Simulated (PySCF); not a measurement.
**C₃H₁₀OSi: NMR shifts at several levels of theory**

Aim: compute the NMR shifts of C₃H₁₀OSi (`CC(C)O[SiH3]`) at several levels, and see how far they spread and what each costs.

Programs: PySCF 2.14.0, with density-fitted response routines of our own. Each step states its level of theory. These are calculated values for one molecule in the gas phase, unless marked as measured. Atoms are numbered from 0 throughout.

## Step 1: Starting geometry

15 atoms, charge 0, multiplicity 1; geometry from: GFN2-xTB. The atoms were then displaced at random by about 0.01 Å, so the start is not that level's minimum.

Bonds of the start (Å): C0–C1 1.50, C1–C2 1.54, C1–O3 1.43, O3–Si4 1.58, C0–H5 1.11, C0–H6 1.10, C0–H7 1.10, C1–H8 1.12, C2–H9 1.09, C2–H10 1.09, C2–H11 1.06, Si4–H12 1.45, Si4–H13 1.43, Si4–H14 1.46.

## Step 2: Relaxing the molecule at PBE0-D3(BJ)/def2-SVP

Job settings and geometry (Å):

```
{"job": {"xc": "PBE0", "basis": "def2-SVP", "d3": "d3bj", "grid": 1, "shake": 0.01, "kind": "geom"}, "charge": 0, "multiplicity": 1}
C     -0.707350     1.244000     0.450270
C     -0.330080    -0.200280     0.575550
C     -1.551310    -1.120150     0.414680
O      0.648150    -0.547600    -0.404850
Si     2.125930    -0.066100    -0.678690
H     -1.483160     1.525440     1.187370
H     -1.123070     1.447100    -0.546740
H      0.154930     1.914510     0.584320
H      0.126490    -0.346910     1.588360
H     -1.223600    -2.157440     0.529190
H     -2.282900    -0.899940     1.193670
H     -1.967220    -0.978920    -0.553770
H      2.936610    -0.221200     0.516040
H      2.462560    -0.953400    -1.749800
H      2.198680     1.343540    -1.055290
```

The run is started by

```console
OMP_NUM_THREADS=1 python probes_run.py task.json out
```

The driver reads the jobs from task.json and runs them one after another.

Standard output:

```text
step   0  E = -484.48761477  max force = 0.073247
step   1  E = -484.49907388  max force = 0.012147
step   2  E = -484.49947359  max force = 0.003855
step   3  E = -484.49955780  max force = 0.001264
step   4  E = -484.49958991  max force = 0.001305
step   5  E = -484.49962251  max force = 0.001912
step   6  E = -484.49964659  max force = 0.001670
step   7  E = -484.49966373  max force = 0.000769
step   8  E = -484.49967296  max force = 0.000285
optimisation converged
```

Run time: 87 s. Hardware: 1 thread of Arm Neoverse N1, shared host; peak memory 0.5 GiB.

Along the way:

| step | energy from step 0 (eV) | largest force component (eV/Å) |
| --- | --- | --- |
| 0 | 0.0000 | 3.7665 |
| 1 | -0.3118 | 0.6246 |
| 2 | -0.3227 | 0.1982 |
| 3 | -0.3250 | 0.0650 |
| 4 | -0.3259 | 0.0671 |
| 5 | -0.3267 | 0.0983 |
| 6 | -0.3274 | 0.0859 |
| 7 | -0.3279 | 0.0395 |
| 8 | -0.3281 | 0.0147 |

Close pairs (by a distance rule), those that changed most:

| bond | before (Å) | after (Å) | change (Å) |
| --- | --- | --- | --- |
| O3–Si4 | 1.578 | 1.662 | +0.084 |
| Si4–H13 | 1.431 | 1.488 | +0.057 |
| Si4–H12 | 1.452 | 1.499 | +0.047 |
| C2–H11 | 1.063 | 1.101 | +0.038 |
| Si4–H14 | 1.461 | 1.497 | +0.036 |
| C1–C2 | 1.537 | 1.515 | -0.022 |
| C0–C1 | 1.498 | 1.520 | +0.022 |
| C1–O3 | 1.428 | 1.416 | -0.011 |

The final coordinates are the input of the step that follows.

| at the end point | value |
| --- | --- |
| point group (found at 0.08 Å tolerance) | C1 |
| rotational constants (GHz, main isotopes) | 7.369, 2.267, 1.880 |
| dipole moment (D) | 1.14 |

## Step 3: Nuclear shieldings: PBE0/6-31G*

Job settings and geometry (Å):

```
{"job": {"kind": "nmr", "xc": "PBE0", "basis": "6-31G*", "pop": true}, "charge": 0, "multiplicity": 1}
C     -0.672133     1.327996     0.462214
C     -0.321688    -0.148566     0.541830
C     -1.549524    -1.035141     0.597400
O      0.440219    -0.543630    -0.584896
Si     2.051962    -0.218361    -0.827916
H     -1.274431     1.636677     1.329928
H     -1.249321     1.530115    -0.453481
H      0.233332     1.954201     0.439946
H      0.277797    -0.319363     1.459981
H     -1.253580    -2.093411     0.629334
H     -2.158074    -0.812231     1.486469
H     -2.167561    -0.879688    -0.300458
H      2.817071    -0.440308     0.441690
H      2.524282    -1.152799    -1.885528
H      2.292053     1.189202    -1.276595
```

With the program's defaults for keys left out, this is: GIAO PBE0/6-31G* NMR shielding, non-relativistic, gas phase.

Standard output:

```text
coarse grid: 12168 points
cycle   1  E = -484.6563021738  dE =  2.404e-01  |g| = 6.734e-01  |ddm| = 3.164e+00
cycle   2  E = -484.5136365742  dE =  1.427e-01  |g| = 1.081e+00  |ddm| = 1.613e+00
cycle   3  E = -484.7482762283  dE = -2.346e-01  |g| = 1.058e-01  |ddm| = 1.117e+00
cycle   4  E = -484.7505063154  dE = -2.230e-03  |g| = 3.322e-02  |ddm| = 1.071e-01
cycle   5  E = -484.7507783661  dE = -2.721e-04  |g| = 3.499e-03  |ddm| = 3.129e-02
cycle   6  E = -484.7507810143  dE = -2.648e-06  |g| = 1.152e-03  |ddm| = 4.368e-03
final grid: 110480 points
cycle   7  E = -484.6995552989  dE = -1.258e-05  |g| = 9.609e-03  |ddm| = 1.912e-02
cycle   8  E = -484.6995396571  dE =  1.564e-05  |g| = 1.314e-02  |ddm| = 1.796e-02
cycle   9  E = -484.6995760291  dE = -3.637e-05  |g| = 1.304e-03  |ddm| = 1.036e-02
cycle  10  E = -484.6995764002  dE = -3.710e-07  |g| = 1.192e-04  |ddm| = 1.277e-03
cycle  11  E = -484.6995764030  dE = -2.837e-09  |g| = 3.827e-05  |ddm| = 1.469e-04
cycle  12  E = -484.6995764033  dE = -3.167e-10  |g| = 1.407e-05  |ddm| = 4.490e-05
converged SCF energy = -484.6995764033

GIAO shielding tensors (ppm)
atom      isotropic    diamagn.    paramagn.     s11        s22        s33       span
  0 C      169.774     250.016     -80.242    156.606    161.990    190.725     34.119
  1 C      128.419     236.975    -108.555    103.308    113.567    168.384     65.076
  2 C      168.600     248.805     -80.205    151.574    162.252    191.973     40.399
  3 O      292.523     390.808     -98.285    260.118    306.184    311.266     51.148
  4 Si     425.068     880.752    -455.684    377.751    392.878    504.576    126.825
  5 H       31.049      30.371       0.679     27.140     29.204     36.803      9.663
  6 H       30.923      30.612       0.311     28.377     29.201     35.189      6.812
  7 H       30.591      30.964      -0.374     26.354     29.788     35.630      9.276
  8 H       27.976      30.298      -2.322     25.499     27.392     31.036      5.537
  9 H       30.593      29.567       1.026     26.847     28.779     36.155      9.309
 10 H       31.092      29.806       1.286     27.194     29.191     36.891      9.697
 11 H       30.806      29.953       0.853     28.063     29.319     35.036      6.973
 12 H       26.794      29.358      -2.564     23.832     24.962     31.589      7.757
 13 H       26.868      28.970      -2.102     23.518     25.035     32.051      8.533
 14 H       26.763      29.478      -2.715     23.133     25.456     31.699      8.566
```

It took 16 s on 1 thread of Arm Neoverse N1, shared host; peak memory 0.57 GiB.

Shifts follow as δ = σ(reference) − σ, with reference shieldings (ppm) from runs at the same level and on the same kind of geometry: 1H TMS 31.96, 13C TMS 194.1, 29Si TMS 418.1, 17O H2O 324.2. The references are single molecules in the gas phase, so shifts against H2O, NH3, PH3, H3PO4 or CFCl3 are not on the usual liquid scales and can be off by tens of ppm. Atoms listed in one row are averaged.

| atoms | environment | σ (ppm) | δ (ppm) |
| --- | --- | --- | --- |
| C1 | sp3 CH bonded to O | 128.4 | 65.7 |
| C0, C2 | methyl carbon | 169.2 | 25.0 |
| H12, H13, H14 | hydrogen on a silicon bonded to O | 26.81 | 5.15 |
| H8 | hydrogen on an sp3 CH bonded to O | 27.98 | 3.99 |
| H5, H6, H7, H9, H10, H11 | hydrogen on a methyl carbon | 30.84 | 1.12 |
| O3 | oxygen bonded to C, Si | 292.5 | 31.7 |
| Si4 | silicon bonded to O, 3 H | 425.1 | -7.0 |

Charges from the same density, by scheme (e):

| atoms | Mulliken | IAO | Hirshfeld | ESP fit |
| --- | --- | --- | --- | --- |
| C0, C2 | -0.53 | -0.42 | -0.10 | -0.62 |
| C1 | 0.12 | 0.12 | 0.07 | 0.59 |
| O3 | -0.59 | -0.64 | -0.24 | -0.45 |
| Si4 | 0.57 | 0.82 | 0.35 | 0.45 |

Mayer bond orders: C0–C1 0.99, C1–C2 1.01, C1–O3 0.87, O3–Si4 0.98.

## Step 4: Shielding tensors: PBE0/6-311+G(2d,p)

Settings changed since step 3:

```diff
@@ -1,2 +1,2 @@
-{"job": {"kind": "nmr", "xc": "PBE0", "basis": "6-31G*", "pop": true}, "charge": 0, "multiplicity": 1}
+{"job": {"kind": "nmr", "xc": "PBE0", "basis": "6-311+G(2d,p)", "pop": true}, "charge": 0, "multiplicity": 1}
 C     -0.672133     1.327996     0.462214
```

Level: GIAO PBE0/6-311+G(2d,p) NMR shielding, non-relativistic, gas phase.

Standard output:

```text
coarse grid: 12168 points
cycle   1  E = -484.6937326324  dE =  2.299e-01  |g| = 7.106e-01  |ddm| = 3.031e+00
cycle   2  E = -484.5182292831  dE =  1.755e-01  |g| = 1.188e+00  |ddm| = 1.818e+00
cycle   3  E = -484.7868615102  dE = -2.686e-01  |g| = 1.271e-01  |ddm| = 1.419e+00
cycle   4  E = -484.7897933935  dE = -2.932e-03  |g| = 4.203e-02  |ddm| = 1.105e-01
cycle   5  E = -484.7901960493  dE = -4.027e-04  |g| = 5.481e-03  |ddm| = 3.544e-02
cycle   6  E = -484.7902015856  dE = -5.536e-06  |g| = 1.401e-03  |ddm| = 6.158e-03
final grid: 110480 points
cycle   7  E = -484.7937002866  dE = -4.265e-05  |g| = 1.101e-02  |ddm| = 6.192e-02
cycle   8  E = -484.7936758184  dE =  2.447e-05  |g| = 1.588e-02  |ddm| = 1.758e-02
cycle   9  E = -484.7937235306  dE = -4.771e-05  |g| = 1.648e-03  |ddm| = 1.116e-02
cycle  10  E = -484.7937240773  dE = -5.467e-07  |g| = 2.687e-04  |ddm| = 1.546e-03
cycle  11  E = -484.7937240935  dE = -1.615e-08  |g| = 6.539e-05  |ddm| = 3.068e-04
cycle  12  E = -484.7937240944  dE = -8.865e-10  |g| = 2.187e-05  |ddm| = 7.200e-05
converged SCF energy = -484.7937240944

GIAO shielding tensors (ppm)
atom      isotropic    diamagn.    paramagn.     s11        s22        s33       span
  0 C      162.148     248.120     -85.972    147.251    153.833    185.361     38.110
  1 C      116.498     237.029    -120.531     90.869    101.004    157.621     66.753
  2 C      160.500     248.737     -88.237    142.224    152.589    186.687     44.463
  3 O      277.965     399.963    -121.998    253.693    284.139    296.062     42.368
  4 Si     380.810     876.345    -495.536    327.837    344.754    469.837    142.000
  5 H       30.533      31.019      -0.486     26.694     28.424     36.481      9.787
  6 H       30.594      31.058      -0.464     28.061     28.810     34.913      6.852
  7 H       30.092      31.315      -1.223     26.000     29.042     35.233      9.233
  8 H       27.583      30.208      -2.625     25.069     27.042     30.638      5.568
  9 H       30.166      30.881      -0.715     26.457     28.246     35.795      9.339
 10 H       30.593      31.116      -0.523     26.747     28.412     36.620      9.874
 11 H       30.475      31.046      -0.572     27.768     28.943     34.713      6.946
 12 H       26.377      28.100      -1.723     23.607     24.464     31.060      7.454
 13 H       26.440      27.914      -1.473     23.257     24.673     31.391      8.134
 14 H       26.253      28.226      -1.973     22.786     24.862     31.111      8.325
```

It took 43 s on 1 thread of Arm Neoverse N1, shared host; peak memory 0.91 GiB.

Key values: δ C1 69.9, C0 25.1, O3 48.6, Si4 -36.4, H12 5.15, H8 3.93 ppm (means over like atoms).

## Step 5: Shielding tensors: PBE0/def2-SVP

Settings changed since step 4:

```diff
@@ -1,2 +1,2 @@
-{"job": {"kind": "nmr", "xc": "PBE0", "basis": "6-311+G(2d,p)", "pop": true}, "charge": 0, "multiplicity": 1}
+{"job": {"kind": "nmr", "xc": "PBE0", "basis": "def2-SVP", "pop": true}, "charge": 0, "multiplicity": 1}
 C     -0.672133     1.327996     0.462214
```

With the program's defaults for keys left out, this is: GIAO PBE0/def2-SVP NMR shielding, non-relativistic, gas phase.

Standard output:

```text
coarse grid: 12168 points
cycle   1  E = -484.3311652148  dE =  2.110e-01  |g| = 6.558e-01  |ddm| = 3.537e+00
cycle   2  E = -484.1923681432  dE =  1.388e-01  |g| = 1.063e+00  |ddm| = 1.743e+00
cycle   3  E = -484.4176765631  dE = -2.253e-01  |g| = 1.002e-01  |ddm| = 1.213e+00
cycle   4  E = -484.4196406977  dE = -1.964e-03  |g| = 3.444e-02  |ddm| = 1.125e-01
cycle   5  E = -484.4199317581  dE = -2.911e-04  |g| = 3.430e-03  |ddm| = 3.409e-02
cycle   6  E = -484.4199343535  dE = -2.595e-06  |g| = 9.850e-04  |ddm| = 4.806e-03
final grid: 110480 points
cycle   7  E = -484.4899598298  dE = -1.737e-05  |g| = 9.722e-03  |ddm| = 2.696e-02
cycle   8  E = -484.4899420766  dE =  1.775e-05  |g| = 1.363e-02  |ddm| = 1.892e-02
cycle   9  E = -484.4899803581  dE = -3.828e-05  |g| = 1.294e-03  |ddm| = 1.129e-02
cycle  10  E = -484.4899807368  dE = -3.787e-07  |g| = 1.304e-04  |ddm| = 1.443e-03
cycle  11  E = -484.4899807404  dE = -3.569e-09  |g| = 4.036e-05  |ddm| = 1.803e-04
cycle  12  E = -484.4899807408  dE = -3.681e-10  |g| = 1.375e-05  |ddm| = 5.129e-05
converged SCF energy = -484.4899807408

GIAO shielding tensors (ppm)
atom      isotropic    diamagn.    paramagn.     s11        s22        s33       span
  0 C      169.986     247.275     -77.289    157.036    162.083    190.838     33.802
  1 C      127.576     242.485    -114.910    102.201    111.475    169.052     66.851
  2 C      168.180     245.504     -77.324    151.207    161.529    191.804     40.597
  3 O      296.606     394.250     -97.643    266.179    310.357    313.283     47.103
  4 Si     448.497     880.097    -431.600    401.518    417.767    526.205    124.687
  5 H       30.499      29.942       0.557     26.522     28.378     36.598     10.077
  6 H       30.415      31.023      -0.609     27.795     28.508     34.941      7.146
  7 H       30.074      31.522      -1.448     25.778     29.139     35.305      9.526
  8 H       27.685      32.001      -4.315     25.101     27.034     30.921      5.821
  9 H       30.064      29.411       0.653     26.253     28.086     35.854      9.601
 10 H       30.521      29.080       1.441     26.506     28.374     36.682     10.177
 11 H       30.257      30.083       0.175     27.451     28.610     34.712      7.261
 12 H       26.514      29.710      -3.196     23.686     24.620     31.236      7.550
 13 H       26.577      29.027      -2.450     23.282     24.744     31.706      8.424
 14 H       26.420      29.834      -3.415     22.889     25.072     31.298      8.408
```

Run time: 20 s. Hardware: 1 thread of Arm Neoverse N1, shared host; peak memory 0.68 GiB.

This run: δ C1 66.1, C0 24.6, O3 46.4, Si4 -41.3, H12 4.84, H8 3.66 ppm (means over like atoms).

## Step 6: NMR shieldings: PBE0/def2-TZVP

Settings changed since step 5:

```diff
@@ -1,2 +1,2 @@
-{"job": {"kind": "nmr", "xc": "PBE0", "basis": "def2-SVP", "pop": true}, "charge": 0, "multiplicity": 1}
+{"job": {"kind": "nmr", "xc": "PBE0", "basis": "def2-TZVP", "pop": true}, "charge": 0, "multiplicity": 1}
 C     -0.672133     1.327996     0.462214
```

Level: GIAO PBE0/def2-TZVP NMR shielding, non-relativistic, gas phase.

Standard output:

```text
coarse grid: 12168 points
cycle   1  E = -484.7228347853  dE =  2.252e-01  |g| = 7.122e-01  |ddm| = 2.589e+00
cycle   2  E = -484.5515120733  dE =  1.713e-01  |g| = 1.184e+00  |ddm| = 1.442e+00
cycle   3  E = -484.8166665083  dE = -2.652e-01  |g| = 1.232e-01  |ddm| = 1.077e+00
cycle   4  E = -484.8194226638  dE = -2.756e-03  |g| = 4.196e-02  |ddm| = 9.129e-02
cycle   5  E = -484.8198227780  dE = -4.001e-04  |g| = 5.206e-03  |ddm| = 3.013e-02
cycle   6  E = -484.8198280941  dE = -5.316e-06  |g| = 1.462e-03  |ddm| = 5.193e-03
final grid: 110480 points
cycle   7  E = -484.8123910256  dE = -4.770e-05  |g| = 1.065e-02  |ddm| = 5.521e-02
cycle   8  E = -484.8123695157  dE =  2.151e-05  |g| = 1.509e-02  |ddm| = 1.450e-02
cycle   9  E = -484.8124133702  dE = -4.385e-05  |g| = 1.552e-03  |ddm| = 8.570e-03
cycle  10  E = -484.8124138400  dE = -4.698e-07  |g| = 2.691e-04  |ddm| = 1.264e-03
cycle  11  E = -484.8124138558  dE = -1.583e-08  |g| = 6.417e-05  |ddm| = 2.615e-04
cycle  12  E = -484.8124138567  dE = -8.466e-10  |g| = 2.242e-05  |ddm| = 5.751e-05
converged SCF energy = -484.8124138567

GIAO shielding tensors (ppm)
atom      isotropic    diamagn.    paramagn.     s11        s22        s33       span
  0 C      161.764     247.380     -85.616    146.959    153.187    185.144     38.185
  1 C      114.901     239.114    -124.213     88.837     99.366    156.501     67.664
  2 C      160.029     244.996     -84.967    142.057    151.756    186.275     44.218
  3 O      275.821     386.870    -111.049    253.888    282.668    290.906     37.018
  4 Si     369.776     879.685    -509.909    316.803    332.213    460.312    143.509
  5 H       30.476      30.491      -0.015     26.643     28.399     36.387      9.743
  6 H       30.586      30.711      -0.125     28.045     28.853     34.861      6.816
  7 H       30.078      31.223      -1.145     26.078     28.975     35.183      9.105
  8 H       27.573      31.613      -4.040     25.211     26.989     30.521      5.310
  9 H       30.165      29.275       0.890     26.492     28.237     35.766      9.274
 10 H       30.554      29.544       1.010     26.733     28.402     36.527      9.794
 11 H       30.461      29.625       0.835     27.765     28.957     34.660      6.895
 12 H       26.350      29.702      -3.353     23.662     24.371     31.016      7.353
 13 H       26.385      28.988      -2.603     23.282     24.543     31.330      8.047
 14 H       26.225      29.782      -3.557     22.854     24.763     31.059      8.205
```

It took 51 s on 1 thread of Arm Neoverse N1, shared host; peak memory 0.97 GiB.

In short: δ C1 71.8, C0 25.8, O3 56.8, Si4 -38.2, H12 5.16, H8 3.91 ppm (means over like atoms).

## Step 7: Shielding tensors: PBE0/cc-pVDZ

Settings changed since step 6:

```diff
@@ -1,2 +1,2 @@
-{"job": {"kind": "nmr", "xc": "PBE0", "basis": "def2-TZVP", "pop": true}, "charge": 0, "multiplicity": 1}
+{"job": {"kind": "nmr", "xc": "PBE0", "basis": "cc-pVDZ", "pop": true}, "charge": 0, "multiplicity": 1}
 C     -0.672133     1.327996     0.462214
```

Level: GIAO PBE0/cc-pVDZ NMR shielding, non-relativistic, gas phase.

Standard output:

```text
coarse grid: 12168 points
cycle   1  E = -484.6229457551  dE =  2.878e-01  |g| = 6.675e-01  |ddm| = 6.497e+00
cycle   2  E = -484.4731374824  dE =  1.498e-01  |g| = 1.095e+00  |ddm| = 2.365e+00
cycle   3  E = -484.7122315356  dE = -2.391e-01  |g| = 1.058e-01  |ddm| = 1.447e+00
cycle   4  E = -484.7144574376  dE = -2.226e-03  |g| = 3.463e-02  |ddm| = 2.040e-01
cycle   5  E = -484.7147520222  dE = -2.946e-04  |g| = 3.686e-03  |ddm| = 6.258e-02
cycle   6  E = -484.7147551384  dE = -3.116e-06  |g| = 1.192e-03  |ddm| = 7.337e-03
final grid: 110480 points
cycle   7  E = -484.7248717950  dE = -1.251e-05  |g| = 9.799e-03  |ddm| = 4.925e-02
cycle   8  E = -484.7248553687  dE =  1.643e-05  |g| = 1.335e-02  |ddm| = 3.308e-02
cycle   9  E = -484.7248934228  dE = -3.805e-05  |g| = 1.332e-03  |ddm| = 1.829e-02
cycle  10  E = -484.7248938085  dE = -3.856e-07  |g| = 1.494e-04  |ddm| = 2.062e-03
cycle  11  E = -484.7248938132  dE = -4.735e-09  |g| = 4.369e-05  |ddm| = 3.089e-04
cycle  12  E = -484.7248938137  dE = -4.353e-10  |g| = 1.432e-05  |ddm| = 9.852e-05
converged SCF energy = -484.7248938137

GIAO shielding tensors (ppm)
atom      isotropic    diamagn.    paramagn.     s11        s22        s33       span
  0 C      171.639     247.277     -75.638    157.930    163.292    193.694     35.765
  1 C      127.278     242.961    -115.683    101.860    111.817    168.158     66.298
  2 C      169.969     245.664     -75.695    152.480    162.538    194.889     42.409
  3 O      295.708     388.896     -93.188    263.434    307.966    315.723     52.289
  4 Si     449.704     881.899    -432.195    403.508    419.507    526.095    122.587
  5 H       30.354      29.808       0.546     26.432     28.269     36.361      9.929
  6 H       30.319      30.859      -0.540     27.803     28.424     34.732      6.929
  7 H       29.937      31.414      -1.477     25.733     29.061     35.017      9.284
  8 H       27.490      32.053      -4.564     24.823     26.960     30.686      5.864
  9 H       29.958      29.315       0.643     26.251     27.992     35.632      9.381
 10 H       30.382      28.917       1.465     26.440     28.263     36.444     10.004
 11 H       30.192      29.954       0.239     27.464     28.550     34.561      7.097
 12 H       26.495      29.824      -3.329     23.535     24.576     31.374      7.839
 13 H       26.506      29.236      -2.731     23.052     24.696     31.769      8.717
 14 H       26.367      29.915      -3.548     22.681     24.996     31.423      8.742
```

Wall time 21 s (1 thread of Arm Neoverse N1, shared host); peak memory 0.71 GiB.

In short: δ C1 69.5, C0 26.0, O3 47.6, Si4 -31.1, H12 4.83, H8 3.80 ppm (means over like atoms).

(Part 1 of 2 ends here.)
